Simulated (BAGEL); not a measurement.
**C2H6MgO (MgMe(OMe)) at 5 levels**

We compute a comparison of 5 runs (HF/STO-3G, HF/6-31G*, B3LYP/6-31G*, PBE0/6-31G*, RI-MP2/6-31G*) of C2H6MgO (MgMe(OMe)). 

Program for the calculation: BAGEL 1.2.2.

24 further runs of the same task are left out: 24 set aside as unsound or not needed.

## Step 1: The molecule

The species is C2H6MgO (10 atoms), meant as a singlet with charge 0. SMILES: `C[O][Mg][CH3]`. The O6–C7 distance was set to 1.799 Å, away from the relaxed value.

Bond lengths: Mg1–C2 2.070 Å, Mg1–O6 1.699 Å, C2–H3 1.084 Å, C2–H4 1.084 Å, C2–H5 1.083 Å, C7–H8 1.098 Å, C7–H9 1.099 Å, C7–H10 1.098 Å. Angles: C2–Mg1–O6 133.4°, Mg1–C2–H3 108.0°, Mg1–C2–H4 108.1°, Mg1–C2–H5 111.7°, H3–C2–H4 109.3°, H3–C2–H5 109.8°, H4–C2–H5 109.9°, H8–C7–H9 108.4°, H8–C7–H10 108.3°, H9–C7–H10 108.4°. A long bond or contact: O6–C7 1.799 Å.

## Step 2: The energy at HF/STO-3G (density fitting with qzvpp-jkfit) (run 1)

Input file calc.json:

```json
{ "bagel" : [

{
  "title" : "molecule",
  "basis" : "sto-3g",
  "df_basis" : "qzvpp-jkfit",
  "angstrom" : true,
  "geometry" : [
    { "atom" : "Mg", "xyz" : [       0.213893,      -1.376524,       0.594448 ] },
    { "atom" : "C", "xyz" : [       0.083843,      -0.986294,       2.622688 ] },
    { "atom" : "H", "xyz" : [      -0.876897,      -0.522174,       2.813268 ] },
    { "atom" : "H", "xyz" : [       0.875153,      -0.292944,       2.883938 ] },
    { "atom" : "H", "xyz" : [       0.178143,      -1.890664,       3.211088 ] },
    { "atom" : "O", "xyz" : [       0.091403,      -0.400794,      -0.791352 ] },
    { "atom" : "C", "xyz" : [      -0.063190,       0.773250,      -2.145650 ] },
    { "atom" : "H", "xyz" : [      -1.003320,       1.335700,      -2.068860 ] },
    { "atom" : "H", "xyz" : [      -0.053530,       0.245130,      -3.108910 ] },
    { "atom" : "H", "xyz" : [       0.768530,       1.489820,      -2.135600 ] }
  ]
},

{ "title" : "hf" },

{ "title" : "print", "file" : "orbitals.molden", "orbitals" : true }

]}
```

Started as:

```
$ BAGEL_NUM_THREADS=1 BAGEL calc.json > calc.out
```

Standard output:

```text
* using 1 threads per process

  ===============================================================
  ===============================================================

  *** Geometry ***

  { "atom" : "Mg", "xyz" : [      0.404199,     -2.601253,      1.123344 ] },
  { "atom" : "C", "xyz" : [      0.158440,     -1.863826,      4.956162 ] },
  { "atom" : "H", "xyz" : [     -1.657095,     -0.986766,      5.316306 ] },
  { "atom" : "H", "xyz" : [      1.653799,     -0.553584,      5.449853 ] },
  { "atom" : "H", "xyz" : [      0.336641,     -3.572837,      6.068077 ] },
  { "atom" : "O", "xyz" : [      0.172727,     -0.757391,     -1.495439 ] },
  { "atom" : "C", "xyz" : [     -0.119412,      1.461231,     -4.054691 ] },
  { "atom" : "H", "xyz" : [     -1.896000,      2.524107,     -3.909579 ] },
  { "atom" : "H", "xyz" : [     -0.101157,      0.463229,     -5.874988 ] },
  { "atom" : "H", "xyz" : [      1.452311,      2.815352,     -4.035699 ] },

  Number of auxiliary basis functions:      447

  Since a DF basis is specified, we compute 2- and 3-index integrals:
    o Being stored without compression. Storage requirement is 0.003 GB

  Number of basis functions:       30
  Number of electrons      :       38

    * METHOD: MOLECULE                             0.14

  *** RHF ***

  === Nuclear Repulsion ===
   128.4363314846

      * DIIS with orbital gradients will be used.

  === RHF iteration (sto-3g) ===
      0       -348.96729171          0.02577922           0.02
      1       -349.13312266          0.01161078           0.02
      2       -349.16538046          0.00184647           0.02
      3       -349.16684751          0.00023455           0.02
      4       -349.16686938          0.00005963           0.02
      5       -349.16687090          0.00001234           0.02
      6       -349.16687099          0.00000398           0.02
      7       -349.16687100          0.00000174           0.02
      8       -349.16687100          0.00000083           0.02
      9       -349.16687100          0.00000027           0.02
     10       -349.16687101          0.00000004           0.02
     11       -349.16687101          0.00000001           0.02
     12       -349.16687101          0.00000000           0.02
    * SCF iteration converged.

    * Permanent dipole moment:
           (   -0.249603,     1.407218,     0.320673) a.u.

    * METHOD: HF                                   0.36

    * METHOD: PRINT                                0.00

  ===============================================================
```

Run time: 0.77 s. Hardware: 1 thread of Intel Xeon Platinum 8375C at 2.90GHz (Ice Lake), shared host.

## Step 3: A single-point energy at HF/6-31G(d) (density fitting with qzvpp-jkfit, spherical functions) (run 2)

Input file calc.json:

```json
{ "bagel": [

{
  "title": "molecule",
  "basis": "6-31gs.json",
  "df_basis": "qzvpp-jkfit",
  "angstrom": true,
  "geometry": [
    { "atom": "Mg", "xyz": [    0.213893,   -1.376524,    0.594448 ] },
    { "atom": "C", "xyz": [    0.083843,   -0.986294,    2.622688 ] },
    { "atom": "H", "xyz": [   -0.876897,   -0.522174,    2.813268 ] },
    { "atom": "H", "xyz": [    0.875153,   -0.292944,    2.883938 ] },
    { "atom": "H", "xyz": [    0.178143,   -1.890664,    3.211088 ] },
    { "atom": "O", "xyz": [    0.091403,   -0.400794,   -0.791352 ] },
    { "atom": "C", "xyz": [   -0.063190,    0.773250,   -2.145650 ] },
    { "atom": "H", "xyz": [   -1.003320,    1.335700,   -2.068860 ] },
    { "atom": "H", "xyz": [   -0.053530,    0.245130,   -3.108910 ] },
    { "atom": "H", "xyz": [    0.768530,    1.489820,   -2.135600 ] }
  ]
},
{
  "title": "hf"
},
{
  "title": "print",
  "file": "orbitals.molden",
  "orbitals": true
}

]}
```

The basis set 6-31G* is read from a file made from the Basis Set Exchange's data (not shown).

Started as:

```
$ BAGEL_NUM_THREADS=1 BAGEL calc.json > calc.out
```

Standard output:

```text
* using 1 threads per process

  ===============================================================
  ===============================================================

  *** Geometry ***

  { "atom" : "Mg", "xyz" : [      0.404199,     -2.601253,      1.123344 ] },
  { "atom" : "C", "xyz" : [      0.158440,     -1.863826,      4.956162 ] },
  { "atom" : "H", "xyz" : [     -1.657095,     -0.986766,      5.316306 ] },
  { "atom" : "H", "xyz" : [      1.653799,     -0.553584,      5.449853 ] },
  { "atom" : "H", "xyz" : [      0.336641,     -3.572837,      6.068077 ] },
  { "atom" : "O", "xyz" : [      0.172727,     -0.757391,     -1.495439 ] },
  { "atom" : "C", "xyz" : [     -0.119412,      1.461231,     -4.054691 ] },
  { "atom" : "H", "xyz" : [     -1.896000,      2.524107,     -3.909579 ] },
  { "atom" : "H", "xyz" : [     -0.101157,      0.463229,     -5.874988 ] },
  { "atom" : "H", "xyz" : [      1.452311,      2.815352,     -4.035699 ] },

  Number of auxiliary basis functions:      447

  Since a DF basis is specified, we compute 2- and 3-index integrals:
    o Being stored without compression. Storage requirement is 0.019 GB

  Number of basis functions:       72
  Number of electrons      :       38

    * METHOD: MOLECULE                             0.20

  *** RHF ***

  === Nuclear Repulsion ===
   128.4363314846

      * DIIS with orbital gradients will be used.

  === RHF iteration (6-31gs.json) ===
      0       -353.33089566          0.02612680           0.04
      1       -353.41023079          0.02391299           0.04
      2       -353.60086450          0.00236177           0.04
      3       -353.60337917          0.00090649           0.04
      4       -353.60377904          0.00015562           0.04
      5       -353.60380402          0.00005084           0.04
      6       -353.60380735          0.00001806           0.04
      7       -353.60380767          0.00000624           0.04
      8       -353.60380771          0.00000300           0.04
      9       -353.60380772          0.00000094           0.04
     10       -353.60380772          0.00000033           0.04
     11       -353.60380772          0.00000017           0.04
     12       -353.60380772          0.00000008           0.04
     13       -353.60380772          0.00000003           0.04
     14       -353.60380772          0.00000001           0.04
     15       -353.60380772          0.00000001           0.05
    * SCF iteration converged.

    * Permanent dipole moment:
           (   -0.142407,     0.680420,     0.798683) a.u.

    * METHOD: HF                                   0.83

    * METHOD: PRINT                                0.01

  ===============================================================
```

It took 1.4 s on 1 thread of Intel Xeon Platinum 8375C at 2.90GHz (Ice Lake), shared host; peak memory 0.093 GiB.

Runs 3 to 4 aren't shown in full; the table further down has their settings and results.

## Step 4: The energy at RI-MP2/6-31G(d) (density fitting with qzvpp-jkfit, spherical functions) (run 5)

Input file input.json:

```json
{ "bagel" : [

{
  "title" : "molecule",
  "basis" : "6-31gs.json",
  "df_basis" : "qzvpp-jkfit",
  "angstrom" : true,
  "geometry" : [
    { "atom" : "Mg", "xyz" : [    0.213893,   -1.376524,    0.594448 ] },
    { "atom" : "C", "xyz" : [    0.083843,   -0.986294,    2.622688 ] },
    { "atom" : "H", "xyz" : [   -0.876897,   -0.522174,    2.813268 ] },
    { "atom" : "H", "xyz" : [    0.875153,   -0.292944,    2.883938 ] },
    { "atom" : "H", "xyz" : [    0.178143,   -1.890664,    3.211088 ] },
    { "atom" : "O", "xyz" : [    0.091403,   -0.400794,   -0.791352 ] },
    { "atom" : "C", "xyz" : [   -0.063190,    0.773250,   -2.145650 ] },
    { "atom" : "H", "xyz" : [   -1.003320,    1.335700,   -2.068860 ] },
    { "atom" : "H", "xyz" : [   -0.053530,    0.245130,   -3.108910 ] },
    { "atom" : "H", "xyz" : [    0.768530,    1.489820,   -2.135600 ] }
  ]
},
{ "title" : "hf" },
{ "title" : "mp2", "ncore" : 4 }

]}
```

The basis set 6-31G* is read from a file made from the Basis Set Exchange's data (not shown).

Started as:

```
$ BAGEL_NUM_THREADS=1 BAGEL input.json > input.out
```

Standard output:

```text
* using 1 threads per process

  ===============================================================
  ===============================================================

  *** Geometry ***

  { "atom" : "Mg", "xyz" : [      0.404199,     -2.601253,      1.123344 ] },
  { "atom" : "C", "xyz" : [      0.158440,     -1.863826,      4.956162 ] },
  { "atom" : "H", "xyz" : [     -1.657095,     -0.986766,      5.316306 ] },
  { "atom" : "H", "xyz" : [      1.653799,     -0.553584,      5.449853 ] },
  { "atom" : "H", "xyz" : [      0.336641,     -3.572837,      6.068077 ] },
  { "atom" : "O", "xyz" : [      0.172727,     -0.757391,     -1.495439 ] },
  { "atom" : "C", "xyz" : [     -0.119412,      1.461231,     -4.054691 ] },
  { "atom" : "H", "xyz" : [     -1.896000,      2.524107,     -3.909579 ] },
  { "atom" : "H", "xyz" : [     -0.101157,      0.463229,     -5.874988 ] },
  { "atom" : "H", "xyz" : [      1.452311,      2.815352,     -4.035699 ] },

  Number of auxiliary basis functions:      447

  Since a DF basis is specified, we compute 2- and 3-index integrals:
    o Being stored without compression. Storage requirement is 0.019 GB

  Number of basis functions:       72
  Number of electrons      :       38

    * METHOD: MOLECULE                             0.19

  *** RHF ***

  === Nuclear Repulsion ===
   128.4363314846

      * DIIS with orbital gradients will be used.

  === RHF iteration (6-31gs.json) ===
      0       -353.33089566          0.02612680           0.04
      1       -353.41023079          0.02391299           0.04
      2       -353.60086450          0.00236177           0.04
      3       -353.60337917          0.00090649           0.04
      4       -353.60377904          0.00015562           0.04
      5       -353.60380402          0.00005084           0.04
      6       -353.60380735          0.00001806           0.04
      7       -353.60380767          0.00000624           0.04
      8       -353.60380771          0.00000300           0.04
      9       -353.60380772          0.00000094           0.04
     10       -353.60380772          0.00000033           0.04
     11       -353.60380772          0.00000017           0.04
     12       -353.60380772          0.00000008           0.04
     13       -353.60380772          0.00000003           0.04
     14       -353.60380772          0.00000001           0.04
     15       -353.60380772          0.00000001           0.04
    * SCF iteration converged.

    * Permanent dipole moment:
           (   -0.142407,     0.680420,     0.798683) a.u.

    * METHOD: HF                                   0.74

  *** RHF ***

  === Nuclear Repulsion ===
   128.4363314846

      * DIIS with orbital gradients will be used.

  === RHF iteration (6-31gs.json) ===
      0       -353.60380772          0.00000001           0.04
    * SCF iteration converged.

    * Permanent dipole moment:
           (   -0.142407,     0.680420,     0.798684) a.u.

  === DF-MP2 calculation ===

    * freezing 4 orbitals
    * 3-index integral transformation done
    * assembly done

      MP2 correlation energy:   -0.4908156179      0.04

      MP2 total energy:       -354.0946233346

    * METHOD: MP2                                  0.14

  ===============================================================
```

Wall time 1.4 s (1 thread of Intel Xeon Platinum 8375C at 2.90GHz (Ice Lake), shared host); peak memory 0.09 GiB.

## Step 5: Overview of the runs

```tsv
run	level	frozen core orbitals	energy (Eh)	dipole moment (D)	HOMO energy (eV)	LUMO energy (eV)	wall time
1	HF/STO-3G (density fitting with qzvpp-jkfit)	–	-349.166871	3.72	-6.34	7.90	0.77 s
2	HF/6-31G* (density fitting with qzvpp-jkfit, spherical functions)	–	-353.603808	2.69	-9.15	1.00	1.4 s
3	B3LYP/6-31G* (density fitting with qzvpp-jkfit, spherical functions)	–	-355.073979	1.84	-6.24	-1.44	8.4 s
4	PBE0/6-31G* (density fitting with qzvpp-jkfit, spherical functions)	–	-354.751144	1.97	-6.46	-1.18	8.1 s
5	RI-MP2/6-31G* (density fitting with qzvpp-jkfit, spherical functions)	4	-354.094623	–	–	–	1.4 s
```

## Step 6: Outcome

```
                                          quantity          value
                               run 5: total energy  -354.09462 Eh
run 5: correlation energy (4 core orbitals frozen)     -490.8 mEh
```

In words: Over runs 1, 2, 3, 4 the dipole moment (its size) runs from 1.84 D (B3LYP/6-31G*) to 3.72 D (HF/STO-3G). The two ends differ in method and basis. Over runs 1, 2, 3, 4 the HOMO–LUMO gap runs from 4.80 eV (B3LYP/6-31G*) to 14.24 eV (HF/STO-3G). Totals of different functionals can't be ranked against each other. In run 1 the basis is minimal, so the values are rough. All runs together took 20 s, the longest 8.4 s.
